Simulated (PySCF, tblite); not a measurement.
# C5H9GeNS2: geometry, infrared bands and NMR shifts

Aim: predict the infrared bands and NMR shifts of C5H9GeNS2 (`CSc1cc([CH2][GeH3])sn1`).

Computed with tblite 0.8.0 and PySCF 2.14.0, with density-fitted response routines of our own, on a single molecule in the gas phase. Atoms are numbered from 0 throughout.

### Step 1. The starting structure

18 atoms, charge 0, multiplicity 1; geometry from: force field or distance geometry start.

Bonds of the start (Å): C0–S1 1.81, S1–C2 1.77, C2–C3 1.41, C3–C4 1.38, C4–C5 1.49, C5–Ge6 1.95, C4–S7 1.67, S7–N8 1.66, N8–C2 1.36, C0–H9 1.12, C0–H10 1.10, C0–H11 1.11, C3–H12 1.10, C5–H13 1.11, C5–H14 1.10, Ge6–H15 1.53, Ge6–H16 1.55, Ge6–H17 1.55.

### Step 2. Optimising the geometry with GFN2-xTB

What the job is given:

```
{"job": {"kind": "relax", "xc": "GFN2-xTB", "basis": "xTB"}, "charge": 0, "multiplicity": 1}
C      3.289700     0.787800     0.070400
S      3.124200    -1.010300     0.226600
C      1.465700    -1.049800    -0.397400
C      0.329700    -0.907600     0.430400
C     -0.870100    -0.970600    -0.249000
C     -2.247400    -0.772300     0.289400
Ge    -2.649700     1.133100     0.370400
S     -0.441100    -1.141400    -1.854300
N      1.213700    -1.192100    -1.727900
H      2.510700     1.295200     0.700000
H      4.285400     1.100900     0.413600
H      3.151300     1.085100    -0.989100
H      0.390100    -0.771400     1.519900
H     -2.303500    -1.204800     1.309700
H     -2.988400    -1.268300    -0.357800
H     -2.576300     1.732900    -1.039900
H     -4.075200     1.330400     0.951600
H     -1.617700     1.829500     1.288600
```

Launch:

```
$ OMP_NUM_THREADS=1 python probes_run.py task.json out
```

This one command runs all jobs of the session in turn.

The program printed:

```text
step      E/eV     max force
  0    -723.60715    3.076
  1    -723.86875    0.892
  2    -723.93022    0.475
  3    -723.95227    0.345
  4    -723.96640    0.288
  5    -723.97460    0.208
  6    -723.97905    0.223
  7    -723.98220    0.148
  8    -723.98476    0.132
  9    -723.98723    0.134
 10    -723.98910    0.114
 11    -723.99014    0.102
 12    -723.99074    0.089
 13    -723.99129    0.074
 14    -723.99190    0.088
 15    -723.99245    0.069
 16    -723.99287    0.059
 17    -723.99322    0.065
 18    -723.99360    0.056
 19    -723.99400    0.056
 20    -723.99436    0.045
 21    -723.99464    0.033
 22    -723.99483    0.031
 23    -723.99496    0.035
 24    -723.99507    0.037
 25    -723.99518    0.030
 26    -723.99529    0.026
 27    -723.99540    0.031
 28    -723.99550    0.031
 29    -723.99559    0.033
 30    -723.99571    0.040
 31    -723.99583    0.034
 32    -723.99597    0.036
 33    -723.99614    0.042
 34    -723.99636    0.045
 35    -723.99665    0.053
 36    -723.99703    0.049
 37    -723.99746    0.058
 38    -723.99795    0.058
 39    -723.99852    0.065
 40    -723.99920    0.090
 41    -724.00001    0.097
 42    -724.00096    0.080
 43    -724.00206    0.095
 44    -724.00330    0.090
 45    -724.00480    0.093
 46    -724.00677    0.106
 47    -724.00932    0.147
 48    -724.00540    0.488
 49    -724.01405    0.169
 50    -724.01623    0.131
 51    -724.02123    0.196
 52    -724.02342    0.154
 53    -724.02837    0.224
 54    -724.03495    0.259
 55    -724.04138    0.202
 56    -724.04647    0.160
 57    -724.04829    0.299
 58    -724.05300    0.356
 59    -724.05879    0.130
 60    -724.06103    0.123
 61    -724.06678    0.265
 62    -724.07200    0.289
 63    -724.08150    0.284
 64    -724.08999    0.215
 65    -724.09808    0.163
 66    -724.10482    0.185
 67    -724.11083    0.189
 68    -724.11237    0.319
 69    -724.12058    0.151
 70    -724.12480    0.136
 71    -724.13113    0.155
 72    -724.13596    0.172
 73    -724.14164    0.183
 74    -724.14652    0.132
 75    -724.14918    0.101
 76    -724.15118    0.113
 77    -724.15394    0.135
 78    -724.15801    0.182
 79    -724.16310    0.183
 80    -724.16808    0.157
 81    -724.17310    0.162
 82    -724.17869    0.159
 83    -724.18505    0.182
 84    -724.18999    0.180
 85    -724.19570    0.230
 86    -724.20030    0.172
 87    -724.20907    0.183
 88    -724.21332    0.180
 89    -724.21971    0.145
 90    -724.22297    0.115
 91    -724.22584    0.152
 92    -724.22838    0.140
 93    -724.23064    0.098
 94    -724.23195    0.097
 95    -724.23304    0.097
 96    -724.23411    0.075
 97    -724.23540    0.082
 98    -724.23648    0.074
 99    -724.23736    0.070
100    -724.23806    0.071
101    -724.23862    0.060
102    -724.23903    0.045
103    -724.23937    0.046
104    -724.23970    0.042
105    -724.24006    0.042
106    -724.24040    0.037
107    -724.24073    0.036
108    -724.24102    0.042
109    -724.24126    0.038
110    -724.24147    0.037
111    -724.24167    0.033
112    -724.24192    0.040
113    -724.24222    0.040
114    -724.24252    0.037
115    -724.24277    0.045
116    -724.24299    0.042
117    -724.24320    0.034
118    -724.24338    0.036
119    -724.24350    0.029
120    -724.24359    0.024
121    -724.24368    0.023
122    -724.24381    0.024
123    -724.24399    0.027
124    -724.24420    0.029
125    -724.24448    0.033
126    -724.24487    0.045
127    -724.24536    0.043
128    -724.24581    0.040
129    -724.24614    0.038
130    -724.24645    0.052
131    -724.24676    0.051
132    -724.24703    0.037
133    -724.24721    0.042
134    -724.24735    0.033
135    -724.24750    0.025
136    -724.24765    0.020
137    -724.24780    0.022
138    -724.24793    0.025
139    -724.24805    0.032
140    -724.24818    0.029
141    -724.24831    0.025
142    -724.24845    0.028
143    -724.24860    0.036
144    -724.24880    0.040
145    -724.24910    0.043
146    -724.24956    0.051
147    -724.25004    0.055
148    -724.25054    0.051
149    -724.25098    0.048
150    -724.25133    0.048
151    -724.25144    0.072
152    -724.25172    0.034
153    -724.25186    0.026
154    -724.25201    0.023
155    -724.25205    0.020
156    -724.25211    0.013
157    -724.25212    0.011
158    -724.25214    0.010
159    -724.25216    0.010
160    -724.25217    0.009
```

The steps of the relaxation: (not every step is listed)

| step | energy from step 0 (eV) | largest force (eV/Å) |
| --- | --- | --- |
| 0 | 0.0000 | 3.0757 |
| 1 | -0.2616 | 0.8924 |
| 2 | -0.3231 | 0.4754 |
| 3 | -0.3451 | 0.3451 |
| 4 | -0.3592 | 0.2877 |
| 5 | -0.3674 | 0.2075 |
| 6 | -0.3719 | 0.2232 |
| 7 | -0.3750 | 0.1477 |
| 8 | -0.3776 | 0.1325 |
| 22 | -0.3877 | 0.0314 |
| 36 | -0.3899 | 0.0491 |
| 50 | -0.4091 | 0.1314 |
| 64 | -0.4828 | 0.2149 |
| 78 | -0.5509 | 0.1822 |
| 92 | -0.6212 | 0.1401 |
| 106 | -0.6332 | 0.0367 |
| 120 | -0.6364 | 0.0241 |
| 134 | -0.6402 | 0.0326 |
| 148 | -0.6434 | 0.0514 |
| 155 | -0.6449 | 0.0202 |
| 156 | -0.6450 | 0.0129 |
| 157 | -0.6450 | 0.0110 |
| 158 | -0.6450 | 0.0100 |
| 159 | -0.6450 | 0.0099 |
| 160 | -0.6450 | 0.0090 |

Close pairs (by a distance rule), those that changed most:

```csv
bond,before (Å),after (Å),change (Å)
C4–S7,1.670,1.733,+0.062
Ge6–H16,1.552,1.496,-0.056
Ge6–H17,1.547,1.493,-0.054
C2–N8,1.362,1.308,-0.054
Ge6–H15,1.534,1.492,-0.042
C0–H9,1.123,1.085,-0.038
C5–Ge6,1.949,1.985,+0.036
S1–C2,1.772,1.743,-0.029
```

The final coordinates are the input of the step that follows.

### Step 3. Harmonic vibrations with GFN2-xTB

What the job is given:

```
{"job": {"kind": "ir", "xc": "GFN2-xTB", "basis": "xTB"}, "charge": 0, "multiplicity": 1}
C      3.992508     0.323135    -0.356985
S      2.969127    -0.478873     0.904761
C      1.401926    -0.314212     0.160027
C      0.212281    -0.796957     0.760790
C     -0.857774    -0.545485    -0.044667
C     -2.290400    -0.826479     0.171082
Ge    -3.309413     0.868709     0.340117
S     -0.302983     0.278577    -1.464450
N      1.269182     0.269128    -1.003107
H      3.659200     1.348264    -0.479871
H      5.015983     0.287339     0.000907
H      3.888203    -0.218617    -1.291378
H      0.182193    -1.293426     1.712477
H     -2.412635    -1.431414     1.071059
H     -2.697598    -1.390768    -0.670955
H     -3.216263     1.649845    -0.928194
H     -4.749246     0.576158     0.621198
H     -2.763050     1.701393     1.452209
```

The program printed:

```text
mode    cm-1     km/mol
  1      21.6      0.14
  2      48.8      1.41
  3      78.1      3.99
  4      95.7      0.12
  5     112.3      0.18
  6     151.1      6.62
  7     176.9      0.79
  8     231.6      0.94
  9     262.9      0.39
 10     347.7      0.86
 11     430.3     12.45
 12     454.5     26.42
 13     459.3     19.58
 14     468.4     19.98
 15     585.6     18.89
 16     594.9      4.01
 17     631.2     48.87
 18     694.5     22.26
 19     738.2      8.72
 20     762.1    401.90
 21     780.6    109.53
 22     800.5     22.93
 23     837.3     47.14
 24     852.0     42.58
 25     856.2    133.64
 26     911.6     28.64
 27     952.5      0.88
 28     959.0      5.25
 29    1063.9     30.56
 30    1089.5     13.04
 31    1168.7     31.41
 32    1179.3     52.78
 33    1312.2     16.28
 34    1314.0     81.85
 35    1425.3     14.24
 36    1428.1      6.34
 37    1432.9     19.85
 38    1442.8      5.37
 39    1548.8    100.09
 40    1996.5    130.81
 41    2083.8    484.42
 42    2096.7    359.40
 43    2942.9     18.67
 44    2966.9     17.45
 45    3044.5      1.13
 46    3049.5      3.00
 47    3065.4      4.52
 48    3144.9      7.89
```

Which atoms move in the most intense modes:

```
cm⁻¹  km/mol                                  atoms
 762   401.9           H17 33 %, H16 30 %, H15 29 %
 781   109.5  C5 22 %, H13 20 %, H14 19 %, H16 11 %
 856   133.6           H15 47 %, H17 39 %, H16 12 %
1314    81.8                       C2 35 %, C3 28 %
1549   100.1                       C4 51 %, C3 31 %
1996   130.8           H16 49 %, H17 26 %, H15 25 %
2084   484.4           H16 50 %, H17 27 %, H15 21 %
2097   359.4                     H15 53 %, H17 46 %
```

### Step 4. Shielding tensors: PBE0/pcSseg-1

Settings changed since step 3:

```diff
@@ -1,2 +1,2 @@
-{"job": {"kind": "ir", "xc": "GFN2-xTB", "basis": "xTB"}, "charge": 0, "multiplicity": 1}
+{"job": {"kind": "nmr", "xc": "PBE0", "basis": "pcSseg-1"}, "charge": 0, "multiplicity": 1}
 C      3.992508     0.323135    -0.356985
```

Level: GIAO PBE0/pcSseg-1 NMR shielding, non-relativistic, gas phase.

The program printed:

```text
coarse grid: 73320 points
cycle   1  E = -3122.8717844772  dE =  7.702e-01  |g| = 9.049e-01  |ddm| = 4.409e+00
cycle   2  E = -3122.8383098729  dE =  3.347e-02  |g| = 9.454e-01  |ddm| = 1.124e+00
cycle   3  E = -3122.9350621647  dE = -9.675e-02  |g| = 1.913e-01  |ddm| = 7.695e-01
cycle   4  E = -3122.9409609908  dE = -5.899e-03  |g| = 9.980e-02  |ddm| = 2.583e-01
cycle   5  E = -3122.9430842507  dE = -2.123e-03  |g| = 1.541e-02  |ddm| = 1.176e-01
cycle   6  E = -3122.9431463469  dE = -6.210e-05  |g| = 5.504e-03  |ddm| = 2.657e-02
cycle   7  E = -3122.9431531650  dE = -6.818e-06  |g| = 1.623e-03  |ddm| = 7.591e-03
final grid: 151912 points
cycle   8  E = -3122.9432159919  dE =  1.356e-06  |g| = 2.835e-03  |ddm| = 5.230e-03
cycle   9  E = -3122.9432104558  dE =  5.536e-06  |g| = 5.379e-03  |ddm| = 9.032e-03
cycle  10  E = -3122.9432180910  dE = -7.635e-06  |g| = 2.841e-04  |ddm| = 5.948e-03
cycle  11  E = -3122.9432181118  dE = -2.079e-08  |g| = 4.980e-05  |ddm| = 3.648e-04
cycle  12  E = -3122.9432181123  dE = -5.139e-10  |g| = 1.658e-05  |ddm| = 6.079e-05
converged SCF energy = -3122.9432181123

GIAO shielding tensors (ppm)
atom      isotropic    diamagn.    paramagn.     s11        s22        s33       span
  0 C      167.198     249.770     -82.572    157.899    163.597    180.096     22.196
  1 S      462.714    1056.595    -593.881    208.259    434.905    744.980    536.722
  2 C       17.132     260.841    -243.709    -49.262      5.792     94.867    144.128
  3 C       65.378     253.044    -187.667     -4.593     69.582    131.144    135.738
  4 C        6.549     267.574    -261.025    -71.158    -28.293    119.099    190.258
  5 C      172.987     246.995     -74.008    153.062    171.903    193.996     40.934
  6 Ge    1532.450    2754.540   -1222.091   1440.556   1488.107   1668.685    228.129
  7 S      105.619    1059.738    -954.120    -95.821    195.951    216.726    312.547
  8 N      -33.182     333.960    -367.142   -244.723    -62.130    207.308    452.031
  9 H       28.810      30.394      -1.584     23.684     27.022     35.725     12.041
 10 H       29.666      26.772       2.894     24.515     26.669     37.815     13.300
 11 H       28.810      29.753      -0.943     23.753     26.841     35.835     12.082
 12 H       25.016      34.295      -9.279     21.355     24.560     29.134      7.779
 13 H       28.952      30.038      -1.086     22.932     28.445     35.477     12.545
 14 H       28.879      28.961      -0.083     24.218     27.178     35.240     11.022
 15 H       27.979      28.931      -0.952     20.580     24.638     38.720     18.140
 16 H       27.824      27.712       0.112     20.919     22.032     40.519     19.600
 17 H       28.196      28.726      -0.530     21.582     24.208     38.798     17.216
```

Wall time 2 min (1 thread of Arm Neoverse N1, shared host); peak memory 1.1 GiB.

The references, computed at this level on geometries of the same kind, shield at (ppm): 1H TMS 31.72, 13C TMS 186.9, 15N NH3 267.7, 33S CS2 504, 73Ge GeMe4 1331. Their shielding less the atom's gives the shift. The references are single molecules in the gas phase, so shifts against H2O, NH3, PH3, H3PO4 or CFCl3 are not on the usual liquid scales and can be off by tens of ppm. Atoms listed in one row are averaged.

```csv
atoms,environment,σ (ppm),δ (ppm)
C4,substituted aromatic carbon next to the ring sulfur,6.5,180.4
C2,aromatic carbon bearing sulfur,17.1,169.8
C3,aromatic CH,65.4,121.5
C0,methyl carbon bonded to S,167.2,19.7
C5,"sp3 CH2 bonded to Ge, on an aromatic ring",173.0,13.9
H12,hydrogen on an aromatic CH,25.02,6.70
"H15, H16, H17",hydrogen on a germanium bonded to C,28.00,3.72
"H13, H14","hydrogen on an sp3 CH2 bonded to Ge, on an aromatic ring",28.92,2.80
"H9, H10, H11",hydrogen on a methyl carbon bonded to S,29.10,2.62
S7,aromatic ring sulfur,106,398
S1,sulfide sulfur,463,41
Ge6,"germanium bonded to C, 3 H",1532,-201
N8,pyridine-type nitrogen of an azole,-33.2,300.9
```

The run also stored atomic charges by several schemes (e):

```csv
atoms,Mulliken,IAO,Hirshfeld,ESP fit
C0,-0.35,-0.50,-0.12,-0.37
S1,0.07,0.17,0.02,-0.18
C2,0.02,0.00,0.02,0.40
C3,0.03,-0.24,-0.10,-0.56
C4,-0.42,-0.12,-0.02,0.16
C5,-0.34,-0.50,-0.15,-0.31
Ge6,0.23,0.49,0.30,0.39
S7,0.43,0.46,0.15,0.07
N8,-0.54,-0.50,-0.20,-0.33
```

Mayer bond orders: C0–S1 1.00, S1–C2 1.03, C2–C3 1.15, C3–C4 1.56, C4–C5 1.01, C5–Ge6 0.90, C4–S7 1.18, S7–N8 1.12, N8–C2 1.54.

Ring of atoms C2, C3, C4, S7, N8: NICS(0) -10.0, NICS(1) -9.7, NICS(1)zz -21.8 ppm (means of both faces).

The fields below are evaluated on a grid from the run's orbitals.

Frontier orbitals at PBE0/pcSseg-1, with the share of their density that lies nearest to each atom:

| orbital | energy (eV) | lies on |
| --- | --- | --- |
| HOMO | -6.26 | S1 50 %; S7 21 %; N8 10 % |
| LUMO | -0.82 | C4 26 %; N8 17 %; S7 17 % |

ELF in a plane through or near 7 of the atoms.

Ten even steps from ' ' (0.00) to '@' (1.00):
```
                                                        
                                                        
                                                        
              ..::..      ++==                          
            ..++**++    ++@@@@--    ++..                
            --%%@@%%::  ##@@@@++  **@@%%                
            --%%@@%%--  **@@@@==  ##@@%%                
        ..  ..**--::**--**--====  ==##--    ::::        
      ##@@##::##::::%%++@@--**##::--++--..--%%@@==      
      @@@@@@**%%##++%%::%%++####==--**==--%%@@@@%%      
    ..@@@@@@----++..--**==  ::++::..::++--%%@@@@@@..    
      ##@@%%**%%**  ::++::  ..::  ....++**++@@@@@@      
      ..::::%%@@@@  --++::  ::::  ..::==--==@@@@##      
          ..@@@@@@  --==....==--  ..##%%**::::::        
            **@@++  ....  ..==::  ::@@@@@@--            
                            ..    ..@@@@@@::            
                                    ++%%**              
                                      ..                
                                                        
                                                        
```
The map spans 15.2 Å across and 9.3 Å up, centred on the molecule. Atoms in the plane (x, y in Å): S1 (-2.9, 1.0), C3 (-0.2, 1.1), Ge6 (3.3, -0.7), H9 (-3.7, -1.3), H10 (-5.0, -0.1), H12 (-0.1, 2.0), H16 (4.8, -0.4).

log10 of the density (e/Å³) in the same plane.

Values, 10 rows by 14 columns:
```
-4.0 -4.0 -4.0 -4.0 -4.0 -4.0 -4.0 -4.0 -4.0 -4.0 -4.0 -4.0 -4.0 -4.0
-4.0 -4.0 -4.0 -3.6 -2.9 -3.2 -3.0 -2.8 -3.5 -3.6 -4.0 -4.0 -4.0 -4.0
-4.0 -4.0 -3.7 -2.2 -1.5 -1.9 -1.5 -1.1 -2.3 -2.0 -2.9 -4.0 -4.0 -4.0
-4.0 -4.0 -2.6 -1.3  0.0 -0.7 -0.4  0.1 -1.4 -0.6 -1.9 -2.8 -3.5 -4.0
-4.0 -2.8 -1.1 -0.6  0.8  0.1  0.1  0.1 -0.7 -0.5 -1.1 -1.3 -2.2 -3.9
-4.0 -2.4 -0.2  0.3 -0.3 -0.5 -0.5 -0.8 -0.9 -0.3  0.8  0.2 -1.5 -3.5
-4.0 -3.0 -1.4 -0.2 -0.5 -1.0 -1.0 -1.2 -1.5 -0.4  0.6 -0.7 -1.9 -3.6
-4.0 -4.0 -2.6 -1.5 -1.6 -2.0 -1.9 -1.7 -1.9 -0.8 -0.7 -2.0 -2.9 -4.0
-4.0 -4.0 -4.0 -3.4 -3.5 -3.9 -3.2 -2.8 -2.9 -2.0 -1.9 -2.9 -4.0 -4.0
-4.0 -4.0 -4.0 -4.0 -4.0 -4.0 -4.0 -4.0 -4.0 -3.5 -3.5 -4.0 -4.0 -4.0
```
The map spans 15.2 Å across and 9.3 Å up, centred on the molecule. Atoms in the plane (x, y in Å): S1 (-2.9, 1.0), C3 (-0.2, 1.1), Ge6 (3.3, -0.7), H9 (-3.7, -1.3), H10 (-5.0, -0.1), H12 (-0.1, 2.0), H16 (4.8, -0.4).

On the surface of density 0.002 e/bohr³ the electrostatic potential runs from -1.22 V near N8 to 1.16 V near H14.

### Step 5. Outcome

| quantity | value |
| --- | --- |
| strongest single infrared mode (GFN2-xTB) | 2084 cm⁻¹, 484 km/mol |
| zero-point energy (GFN2-xTB) | 75.9 kcal/mol |
| 13C shifts against TMS (PBE0/pcSseg-1) | 180.4, 169.8, 121.5, 19.7, 13.9 ppm |
| 1H shifts against TMS (PBE0/pcSseg-1, means over atoms taken as alike) | 6.70, 3.72, 2.80, 2.62 ppm |
| 33S shifts against CS2 (PBE0/pcSseg-1) | 398, 41 ppm |
| 73Ge shifts against GeMe4 (PBE0/pcSseg-1) | -201 ppm |
| 15N shifts against NH3 (PBE0/pcSseg-1) | 300.9 ppm |
| surface potential, least and greatest | -1.22 V and 1.16 V |

The optimisation took 160 steps and gained 0.645 eV; among the close pairs (by a distance rule), C4–S7 changed most, from 1.670 to 1.733 Å. No mode is imaginary among the 48: a minimum at this level. The strongest single mode, at 2084 cm⁻¹, is spread over several atoms, H16, H17, H15 among them. Unscaled tight-binding wavenumbers are off by several per cent, some by more. Its intensities can rank the bands wrongly. At PBE0/pcSseg-1: The largest span, 537 ppm, is at S1, where the paramagnetic term is -594 ppm. NICS(1)zz of -22 ppm above the planar ring from C2 marks a diatropic (aromatic) ring current. At PBE0/pcSseg-1, counted by nearest atom on the grid, the HOMO lies on S1 50 %; S7 21 %, the LUMO on C4 26 %; N8 17 %. Spin-orbit coupling is left out, which matters for shieldings and couplings at and beside the heavy atoms.
